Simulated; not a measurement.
# Sn2GeTe3: one candidate of a structure search, part 2 of 3

Where does this trial cell of Sn2GeTe3 go when cell and atoms are let free?

DFT PBE, scalar-relativistic, plane waves, PAW. Earlier steps stand in the parts before.

### 4 Coarse relaxation, continued

The end of the coarse run is made exact in the group found at a tolerance of 0.06 Å and reduced to its primitive cell.

input.yaml reads:

```yaml
crystal:
  lattice:
    - [5.5903359576, 0.0, 0.0]
    - [-2.7951679788, 4.841372955, 0.0]
    - [0.0, 0.0, 6.6454563274]
  atoms:
    - { symbol: Sn, position: [0.3333333333, 0.6666666667, 0.0] }
    - { symbol: Sn, position: [0.6666666667, 0.3333333333, 0.0] }
    - { symbol: Ge, position: [0.0, 0.0, 0.5] }
    - { symbol: Te, position: [0.0, 0.0, 0.0] }
    - { symbol: Te, position: [0.3333333333, 0.6666666667, 0.5] }
    - { symbol: Te, position: [0.6666666667, 0.3333333333, 0.5] }
basis:
  ecutwfc: 420
kpoints:
  mp_grid: { grid: [6, 6, 4] }
hamiltonian:
  xc: pbe
scf:
  occupations: { method: gaussian, width: 0.1 }
  lower_state_search: "off"
output:
  forces: true
  stress: true
  eigenvalues: true
relax:
  adjacent_minimum: "off"
  f_tol: 0.04
  max_steps: 70
  cell: { stress_tol: 0.4 }
```

Run with:

```bash
> dft run input.yaml --threads 1 --pin off --max-ram 2560MiB --backend cpu --events-out ev --progress --plain --runs-dir out
```

The program printed:

```text
Warning: RAYON_NUM_THREADS=1 ignored (pool sized by the plan → 1); use --threads N
Engine: dft, x86_64-unknown-linux-gnu
Pseudopotentials: kind: paw
Pseudopotential: Sn, paw, valence charge 14, recommended cutoff 420 eV (normal), Sn.paw
Pseudopotential: Ge, paw, valence charge 14, recommended cutoff 420 eV (normal), Ge.paw
Pseudopotential: Te, paw, valence charge 16, recommended cutoff 420 eV (normal), Te.paw
Functional definition: PBE
  parameter kappa = 0.804
  parameter beta = 0.06672455060314922
  exchange = pbe_x(kappa = kappa, mu = beta*pi^2/3)
  correlation = pbe_c(beta = beta)
Crystal: 6 atoms, lattice volume = 179.859 Å³
Basis set: ecut = 420 eV, 3551 PW (Γ), exchange–correlation on 80×80×90 points (8 copies of the dense FFT grid, shifted against one another)
Bands: 54, of which v1, the nominal top of the filled ones, is band 45 counted from 1 (44 counted from 0)
Symmetry: 24 space group operations
Space group: P6/mmm (ITA 191), of the structure as read, at distance tolerance 5.6e-5 Å
k-points: 21 of 144
Non-local potential: Sn, projectors of the file, l = 0: 2, l = 1: 2, l = 2: 2, l = 3: 2
Non-local potential: Ge, projectors of the file, l = 0: 2, l = 1: 2, l = 2: 3, l = 3: 1
Non-local potential: Te, projectors of the file, l = 0: 2, l = 1: 2, l = 2: 2, l = 3: 2
PAW form: soft (Blöchl's): semilocal exchange-correlation on the pseudo side does not see the compensation charge
PAW one-centre angular grid: Sn, 590 points (default); XC on 64 Gauss nodes
PAW one-centre angular grid: Ge, 590 points (default); XC on 64 Gauss nodes
PAW one-centre angular grid: Te, 590 points (default); XC on 64 Gauss nodes
Initial density: superposition of atomic densities (neutral atoms: chi_scale 0, normalization atom), corrected by the library's trained network
Initial wavefunctions: pseudopotential atomic-orbital guess
Functional: x = pbe(κ = 0.804, μ = 0.2195149727645171), c = pbe(β = 0.06672455060314922)
SCF iter   1: F=—  HF=-37282.765206 eV  |F-HF|=—  |Δ(HF+E_count)|=         —  Δρ=2.30e-3  dr2=3.73e-2  ethr=1.77e-3  ⟨swp⟩=7.4  Hψ=4470  notcnv=0  defer=3
preconditioner: auto → Kerker (q_TF=auto, 2.431 Å⁻¹)  [metal: Δε(μ)=0.007 eV  Ē_g=7.643 eV  σ=0.100 eV  W_gap=0.04  n_scr=40 (ndim 8)  ℏωp=15.2 eV  f_vac=0.000  D(μ)=3.70/eV (n_scr^D=22)]
SCF iter   2: F=—  HF=-37282.757595 eV  |F-HF|=—  |Δ(HF+E_count)|=   7.61e-3  Δρ=1.39e-3  dr2=1.33e-2  ethr=4.14e-5  ⟨swp⟩=1.8  Hψ=1420  notcnv=0  defer=3
SCF iter   3: F=—  HF=-37282.755152 eV  |F-HF|=—  |Δ(HF+E_count)|=   2.44e-3  Δρ=4.54e-4  dr2=6.48e-4  ethr=1.48e-5  ⟨swp⟩=2.0  Hψ=1336  notcnv=0  defer=3
SCF iter   4: F=—  HF=-37282.754917 eV  |F-HF|=—  |Δ(HF+E_count)|=   2.35e-4  Δρ=2.27e-4  dr2=1.43e-4  ethr=7.20e-7  ⟨swp⟩=2.4  Hψ=2025  notcnv=0  defer=3
SCF iter   5: F=—  HF=-37282.754913 eV  |F-HF|=—  |Δ(HF+E_count)|=   3.80e-6  Δρ=9.31e-5  dr2=1.71e-5  ethr=1.59e-7  ⟨swp⟩=2.0  Hψ=2054  notcnv=0  defer=3
SCF iter   6: F=—  HF=-37282.754916 eV  |F-HF|=—  |Δ(HF+E_count)|=   2.22e-6  Δρ=4.50e-5  dr2=4.00e-6  ethr=1.89e-8  ⟨swp⟩=2.0  Hψ=1853  notcnv=0  defer=3
SCF iter   7: F=—  HF=-37282.754915 eV  |F-HF|=—  |Δ(HF+E_count)|=   9.66e-7  Δρ=1.24e-5  dr2=2.66e-7  ethr=4.44e-9  ⟨swp⟩=2.0  Hψ=2058  notcnv=0  defer=3
SCF iter   8: F=-37282.754915 eV  HF=-37282.754915 eV  |F-HF|=2.13e-8  |Δ(HF+E_count)|=   7.05e-9  Δρ=4.37e-6  dr2=6.39e-8  ethr=1.11e-10  ⟨swp⟩=10.8  Hψ=5106  notcnv=0
SCF 1 converged in 8 iterations: F = -37282.754915 eV  dr2 = 6.39e-8
relax step   1: F+E_penalty+E_count = -37282.75491465 eV  Δ(F+E_penalty+E_count) = +0.000e0 eV  max|allowed force component| = 1.110e-16 eV/Å  Δτ_max = 0.0000 Å  P = -0.273 GPa  Ω = 179.859 Å³  (8 SCF iters, dr2 threshold 1.00e-7 eV, accepted)
Crystal: 6 atoms, lattice volume = 176.491 Å³
Basis set: ecut = 420 eV, 3489 PW (Γ), exchange–correlation on 80×80×90 points (8 copies of the dense FFT grid, shifted against one another)
Initial density: handed on by an earlier stage of this run
Initial wavefunctions: those handed on with the density
iter 1 solved again at ethr=1.20e-5 eV; its pass at ethr=3.10e-3 eV (dr2=1.08e-2 eV) is discarded
SCF iter   1: F=—  HF=-37282.996916 eV  |F-HF|=—  |Δ(HF+E_count)|=         —  Δρ=1.78e-3  dr2=1.03e-2  ethr=1.20e-5  ⟨swp⟩=2.1  Hψ=6201  notcnv=0
preconditioner: auto → Kerker (q_TF=auto, 2.439 Å⁻¹)  [metal: Δε(μ)=0.046 eV  Ē_g=7.727 eV  σ=0.100 eV  W_gap=0.24  n_scr=52 (ndim 8)  ℏωp=15.3 eV  f_vac=0.000  D(μ)=2.37/eV (n_scr^D=8)]
SCF iter   2: F=—  HF=-37282.996077 eV  |F-HF|=—  |Δ(HF+E_count)|=   8.39e-4  Δρ=1.08e-3  dr2=3.75e-3  ethr=1.14e-5  ⟨swp⟩=1.0  Hψ=1134  notcnv=0
SCF iter   3: F=—  HF=-37282.995762 eV  |F-HF|=—  |Δ(HF+E_count)|=   3.15e-4  Δρ=1.66e-4  dr2=5.67e-5  ethr=4.16e-6  ⟨swp⟩=2.0  Hψ=1331  notcnv=0
SCF iter   4: F=—  HF=-37282.995787 eV  |F-HF|=—  |Δ(HF+E_count)|=   2.55e-5  Δρ=5.59e-5  dr2=7.76e-6  ethr=6.30e-8  ⟨swp⟩=2.0  Hψ=1514  notcnv=0
SCF iter   5: F=—  HF=-37282.995791 eV  |F-HF|=—  |Δ(HF+E_count)|=   3.84e-6  Δρ=1.68e-5  dr2=9.61e-7  ethr=8.62e-9  ⟨swp⟩=2.0  Hψ=1774  notcnv=0
SCF iter   6: F=-37282.995791 eV  HF=-37282.995791 eV  |F-HF|=2.79e-7  |Δ(HF+E_count)|=   1.61e-7  Δρ=9.28e-6  dr2=1.31e-7  ethr=6.67e-10  ⟨swp⟩=6.9  Hψ=4527  notcnv=0
SCF 2 converged in 6 iterations: F = -37282.995791 eV  dr2 = 1.31e-7
relax step   2: F+E_penalty+E_count = -37282.99579113 eV  Δ(F+E_penalty+E_count) = -2.409e-1 eV  max|allowed force component| = 8.356e-17 eV/Å  Δτ_max = 0.0000 Å  P = +0.001 GPa  Ω = 176.491 Å³  energy of the carried Pulay correction = +4.444e-4 eV  (6 SCF iters, dr2 threshold 6.00e-7 eV, accepted)
Crystal: 6 atoms, lattice volume = 175.342 Å³
Basis set: ecut = 420 eV, 3465 PW (Γ), exchange–correlation on 80×80×90 points (8 copies of the dense FFT grid, shifted against one another)
iter 1 solved again at ethr=5.16e-6 eV; its pass at ethr=3.10e-3 eV (dr2=4.64e-3 eV) is discarded
SCF iter   1: F=—  HF=-37283.002855 eV  |F-HF|=—  |Δ(HF+E_count)|=         —  Δρ=8.80e-4  dr2=4.72e-3  ethr=5.16e-6  ⟨swp⟩=1.5  Hψ=6138  notcnv=0
preconditioner: auto → Kerker (q_TF=auto, 2.441 Å⁻¹)  [metal: Δε(μ)=0.060 eV  Ē_g=7.761 eV  σ=0.100 eV  W_gap=0.32  n_scr=52 (ndim 8)  ℏωp=15.4 eV  f_vac=0.000  D(μ)=2.45/eV (n_scr^D=8)]
SCF iter   2: F=—  HF=-37283.002300 eV  |F-HF|=—  |Δ(HF+E_count)|=   5.55e-4  Δρ=5.88e-4  dr2=2.22e-3  ethr=5.16e-6  ⟨swp⟩=1.0  Hψ=1134  notcnv=0
SCF iter   3: F=—  HF=-37283.001786 eV  |F-HF|=—  |Δ(HF+E_count)|=   5.13e-4  Δρ=1.29e-4  dr2=6.29e-5  ethr=2.47e-6  ⟨swp⟩=2.0  Hψ=1339  notcnv=0
SCF iter   4: F=—  HF=-37283.001781 eV  |F-HF|=—  |Δ(HF+E_count)|=   5.82e-6  Δρ=6.15e-5  dr2=8.47e-6  ethr=6.99e-8  ⟨swp⟩=2.0  Hψ=1765  notcnv=0
SCF iter   5: F=—  HF=-37283.001780 eV  |F-HF|=—  |Δ(HF+E_count)|=   4.19e-7  Δρ=2.54e-5  dr2=1.38e-6  ethr=9.41e-9  ⟨swp⟩=2.0  Hψ=1759  notcnv=0
SCF iter   6: F=-37283.001780 eV  HF=-37283.001780 eV  |F-HF|=7.30e-8  |Δ(HF+E_count)|=   3.49e-7  Δρ=7.99e-6  dr2=2.02e-7  ethr=6.67e-10  ⟨swp⟩=7.1  Hψ=4830  notcnv=0
SCF 3 converged in 6 iterations: F = -37283.001780 eV  dr2 = 2.02e-7
relax step   3: F+E_penalty+E_count = -37283.00177974 eV  Δ(F+E_penalty+E_count) = -5.989e-3 eV  max|allowed force component| = 5.561e-17 eV/Å  Δτ_max = 0.0000 Å  P = +0.314 GPa  Ω = 175.342 Å³  energy of the carried Pulay correction = +5.872e-4 eV  (6 SCF iters, dr2 threshold 6.00e-7 eV, accepted)
Crystal: 6 atoms, lattice volume = 176.451 Å³
iter 1 solved again at ethr=1.75e-6 eV; its pass at ethr=3.10e-3 eV (dr2=1.58e-3 eV) is discarded
SCF iter   1: F=—  HF=-37283.010555 eV  |F-HF|=—  |Δ(HF+E_count)|=         —  Δρ=4.46e-4  dr2=1.56e-3  ethr=1.75e-6  ⟨swp⟩=2.5  Hψ=6036  notcnv=0
preconditioner: auto → Kerker (q_TF=auto, 2.439 Å⁻¹)  [metal: Δε(μ)=0.092 eV  Ē_g=7.731 eV  σ=0.100 eV  W_gap=0.46  n_scr=52 (ndim 8)  ℏωp=15.3 eV  f_vac=0.000  D(μ)=2.15/eV (n_scr^D=8)]
SCF iter   2: F=—  HF=-37283.010370 eV  |F-HF|=—  |Δ(HF+E_count)|=   1.85e-4  Δρ=2.99e-4  dr2=7.55e-4  ethr=1.74e-6  ⟨swp⟩=1.0  Hψ=1134  notcnv=0
SCF iter   3: F=—  HF=-37283.010201 eV  |F-HF|=—  |Δ(HF+E_count)|=   1.69e-4  Δρ=7.14e-5  dr2=1.90e-5  ethr=8.39e-7  ⟨swp⟩=2.0  Hψ=1332  notcnv=0
SCF iter   4: F=—  HF=-37283.010203 eV  |F-HF|=—  |Δ(HF+E_count)|=   1.43e-6  Δρ=2.73e-5  dr2=1.91e-6  ethr=2.11e-8  ⟨swp⟩=2.0  Hψ=1443  notcnv=0
SCF iter   5: F=-37283.010203 eV  HF=-37283.010203 eV  |F-HF|=1.76e-7  |Δ(HF+E_count)|=   1.81e-7  Δρ=7.06e-6  dr2=1.52e-7  ethr=6.67e-10  ⟨swp⟩=7.3  Hψ=4826  notcnv=0
SCF 4 converged in 5 iterations: F = -37283.010203 eV  dr2 = 1.52e-7
relax step   4: F+E_penalty+E_count = -37283.01020262 eV  Δ(F+E_penalty+E_count) = -8.423e-3 eV  max|allowed force component| = 1.850e-17 eV/Å  Δτ_max = 0.0000 Å  P = -0.002 GPa  Ω = 176.451 Å³  energy of the carried Pulay correction = +4.188e-4 eV  (5 SCF iters, dr2 threshold 6.00e-7 eV, accepted)
Initial wavefunctions: pseudopotential atomic-orbital guess (no wavefunctions were taken with the density)
iter 1 solved again at ethr=1.20e-7 eV; its pass at ethr=3.10e-3 eV (dr2=1.08e-4 eV) is discarded
SCF iter   1: F=—  HF=-37283.007822 eV  |F-HF|=—  |Δ(HF+E_count)|=         —  Δρ=3.27e-4  dr2=4.51e-6  ethr=1.20e-7  ⟨swp⟩=3.8  Hψ=7418  notcnv=0
preconditioner: auto → Kerker (q_TF=auto, 2.439 Å⁻¹)  [metal: Δε(μ)=0.091 eV  Ē_g=7.730 eV  σ=0.100 eV  W_gap=0.46  n_scr=52 (ndim 8)  ℏωp=15.3 eV  f_vac=0.000  D(μ)=2.17/eV (n_scr^D=8)]
SCF iter   2: F=—  HF=-37283.009355 eV  |F-HF|=—  |Δ(HF+E_count)|=   1.53e-3  Δρ=1.66e-4  dr2=1.23e-6  ethr=5.01e-9  ⟨swp⟩=2.0  Hψ=1767  notcnv=0
SCF iter   3: F=—  HF=-37283.009874 eV  |F-HF|=—  |Δ(HF+E_count)|=   5.19e-4  Δρ=1.74e-5  dr2=4.70e-8  ethr=1.37e-9  ⟨swp⟩=2.0  Hψ=1755  notcnv=0
SCF iter   4: F=—  HF=-37283.009879 eV  |F-HF|=—  |Δ(HF+E_count)|=   5.36e-6  Δρ=2.03e-6  dr2=1.27e-8  ethr=5.22e-11  ⟨swp⟩=2.0  Hψ=1759  notcnv=0
SCF iter   5: F=-37283.009879 eV  HF=-37283.009879 eV  |F-HF|=3.06e-10  |Δ(HF+E_count)|=   1.16e-8  Δρ=8.38e-7  dr2=2.95e-9  ethr=4.27e-12  ⟨swp⟩=6.6  Hψ=4432  notcnv=0
SCF 5 converged in 5 iterations: F = -37283.009879 eV  dr2 = 2.95e-9
relax step   5: F+E_penalty+E_count = -37283.00987946 eV  Δ(F+E_penalty+E_count) = +3.232e-4 eV  max|allowed force component| = 3.701e-17 eV/Å  Δτ_max = 0.0000 Å  P = -0.004 GPa  Ω = 176.451 Å³  stress off target by 2.28e-2 GPa  SCF on the basis re-selected at this cell (its energy is not comparable with the rows above)  (5 SCF iters)
basis re-selected at this cell: Δ(F+E_penalty+E_count) = +3.232e-4 eV, ΔP = -0.002 GPa vs the last step (what re-selecting the basis moved, of the pressure what is left beyond the Pulay correction that the steps carried, after the strain that the cell walked since its last selection, with what the two solves' SCF thresholds leave and, on support functions, any second-order correction that the steps lacked; it is no measure of the basis error at this ecutwfc). This SCF's stress stands 2.28e-2 GPa from its target on what of the cell is left free (relax.cell.stress_tol is 4.00e-1 GPa) and its largest allowed force component is 3.70e-17 eV/Å (relax.f_tol is 4.00e-2 eV/Å): within both
SCF converged after 5 iterations
Free energy (F): -37283.009879 eV
Harris-Foulkes:  -37283.009879 eV  (|F-HF|=3.06e-10)
Internal energy: -37282.999024 eV  (E = F + TS)
E sigma→0 (E₀):  -37283.004452 eV
Entropy (-TS):   -0.010855 eV (-1.809 meV/atom)
Fermi energy:    9.772685 eV
--- Per-component energies (eV) ---
  E_band       = -1084.547317
  E_kinetic    = 1019.090403
  E_local      = -7608.702772  (includes V_loc(G=0)·N_el)
  E_nonlocal   = -583.893182
  E_hartree    = 4400.197616
  E_xc         = -1212.925977
  E_vxc        = -567.401732  (∫ρ·V_xc dr)
  E_paw        = -24268.364407  (= ΣΔE_a)
  E_vpaw       = -2144.037527  (= ΣTr[D̂ρ^β])
  E_aug_tail   = -0.000314  (compensation charges beyond the density's cutoff)
  E_ewald      = -9028.400391
  E_smearing   = -0.010855  (= −TS)
  E_closure    = -0.000000  (closes the sum)
  Σ components = -37283.009879   (vs F -37283.009879, Δ=0.00e0)
--- Forces (eV/Å), atoms counted from 1 ---
  atom   1  Sn    -0.00000000    -0.00000000     0.00000000
  atom   2  Sn    -0.00000000     0.00000000     0.00000000
  atom   3  Ge     0.00000000    -0.00000000     0.00000000
  atom   4  Te     0.00000000     0.00000000     0.00000000
  atom   5  Te     0.00000000    -0.00000000     0.00000000
  atom   6  Te     0.00000000     0.00000000     0.00000000
  max |Σ_I F_I| component: 2.20e-17 eV/Å
--- Stress (GPa, compression-positive) ---
       -0.016801       0.000000       0.000000
        0.000000      -0.016801       0.000000
        0.000000       0.000000       0.022761
  P = ⅓ Tr σ = -0.0036 GPa (-0.036 kbar)
--- Band table (eV; the first three rows and the last of 21) ---
  k-point 0: bands = ["-27.5328", "-27.5328", "-27.5109", "-27.5109", "-27.5045", "-27.3872", "-27.3872", "-27.3717", "-27.3717", "-27.3550", "-27.3550", "-27.3532", "-27.3474", "-27.3474", "-27.3361", "-15.4389", "-15.4323", "-15.4323", "-15.4200", "-15.4200", "-12.0511", "-12.0071", "-12.0071", "-11.9978", "-11.9978", "-11.9751", "-11.9688", "-11.9688", "-11.9457", "-11.9457", "-3.1944", "-1.6644", "-0.2843", "1.9431", "3.4096", "4.1813", "5.2151", "5.7234", "5.7234", "5.9003", "5.9003", "7.0499", "7.0937", "7.8056", "7.8056", "8.4248", "8.4248", "12.8270", "13.5638", "13.5638", "13.7685", "13.7685", "13.7873", "13.7873"]
  k-point 1: bands = ["-27.5328", "-27.5328", "-27.5109", "-27.5109", "-27.5045", "-27.3872", "-27.3872", "-27.3717", "-27.3717", "-27.3550", "-27.3550", "-27.3531", "-27.3474", "-27.3474", "-27.3360", "-15.4389", "-15.4323", "-15.4323", "-15.4200", "-15.4200", "-12.0507", "-12.0072", "-12.0072", "-11.9978", "-11.9978", "-11.9751", "-11.9689", "-11.9689", "-11.9457", "-11.9457", "-3.0451", "-1.8895", "-0.2511", "1.7896", "2.8272", "4.5157", "5.3027", "5.8446", "5.8446", "6.0655", "6.0655", "7.4709", "7.4709", "8.0295", "8.0858", "8.0858", "8.4702", "10.8663", "13.4537", "13.5938", "13.5938", "14.3503", "14.6063", "14.6063"]
  k-point 2: bands = ["-27.5328", "-27.5328", "-27.5109", "-27.5109", "-27.5044", "-27.3872", "-27.3872", "-27.3717", "-27.3717", "-27.3550", "-27.3550", "-27.3530", "-27.3474", "-27.3474", "-27.3359", "-15.4390", "-15.4323", "-15.4323", "-15.4200", "-15.4200", "-12.0504", "-12.0073", "-12.0073", "-11.9978", "-11.9978", "-11.9750", "-11.9690", "-11.9690", "-11.9457", "-11.9457", "-2.7972", "-2.2184", "-0.2159", "1.9743", "2.1440", "4.0891", "5.9963", "5.9963", "6.3388", "6.3388", "7.0468", "7.0468", "7.5131", "7.5969", "7.7470", "7.7470", "10.3090", "10.6843", "10.9386", "12.1424", "13.7094", "13.7094", "15.3921", "15.3921"]
  k-point 20: bands = ["-27.5328", "-27.5328", "-27.5109", "-27.5109", "-27.5044", "-27.3957", "-27.3819", "-27.3819", "-27.3632", "-27.3557", "-27.3512", "-27.3512", "-27.3467", "-27.3420", "-27.3420", "-15.4388", "-15.4324", "-15.4324", "-15.4200", "-15.4200", "-12.0451", "-12.0347", "-12.0347", "-12.0121", "-11.9883", "-11.9883", "-11.9644", "-11.9479", "-11.9479", "-11.8976", "-1.7369", "-1.6279", "-1.6279", "0.9712", "1.6197", "1.6197", "6.5796", "7.0814", "7.0814", "7.2918", "7.2918", "8.1814", "8.4375", "9.1373", "9.1373", "9.8316", "10.2322", "10.2322", "11.0402", "12.1309", "12.1309", "12.6746", "12.6746", "14.1863"]
--- Relaxed structure (4 steps of the walk, 4 accepted, 1 SCFs on fresh bases) ---
  F+E_penalty+E_count = -37283.00987946 eV   max|allowed force component| = 3.701e-17 eV/Å   (the final SCF, on the basis selected at the relaxed cell)
  cell:  # Å, volume = 176.4506 Å³
    - [5.71127304016428, 0.0, 0.0]
    - [-2.85563652008214, 4.946107540731449, 0.0]
    - [0.0, 0.0, 6.246355495613653]
  atoms:
    - { symbol: Sn, position: [0.33333333333333326, 0.6666666666666665, 0.0] }
    - { symbol: Sn, position: [0.6666666666666665, 0.33333333333333326, 0.0] }
    - { symbol: Ge, position: [-5.857037824674643e-35, -4.696327501717768e-36, 0.49999999999999994] }
    - { symbol: Te, position: [-4.846265012241132e-35, 6.906363973114376e-36, 0.0] }
    - { symbol: Te, position: [0.33333333333333326, 0.6666666666666665, 0.49999999999999994] }
    - { symbol: Te, position: [0.6666666666666665, 0.33333333333333326, 0.49999999999999994] }
```

It took 1.7 min on 1 thread of Intel Xeon at 2.50GHz (Skylake/Cascade Lake), shared host; peak memory 0.56 GiB.

The steps of the relaxation:

```
step  energy from step 1 (eV/cell)  largest force component (eV/Å)  pressure (GPa)  volume (Å³)
   1                        0.0000                          0.0000           -0.27       179.86
   2                       -0.2409                          0.0000            0.00       176.49
   3                       -0.2469                          0.0000            0.31       175.34
   4                       -0.2553                          0.0000            0.00       176.45
   5                       -0.2550                          0.0000            0.00       176.45
```

Step 1 is the start. Step 5 repeats the geometry before it on a plane-wave basis chosen anew for that cell, so its energy need not be comparable with the rows above.

|  | before | after | change |
| --- | --- | --- | --- |
| a (Å) | 5.590 | 5.711 | +2.2 % |
| b (Å) | 5.590 | 5.711 | +2.2 % |
| c (Å) | 6.645 | 6.246 | -6.0 % |
| volume (Å³/atom) | 29.98 | 29.41 | -1.9 % |
| shortest distance (Å) | 3.228 | 3.123 | -3.2 % |
| space group (0.01 Å) | P6/mmm | P6/mmm | same |

Forces and stress were held to the start's 24 operations: a distortion of lower symmetry was not tested.

[end of part 2 of 3]
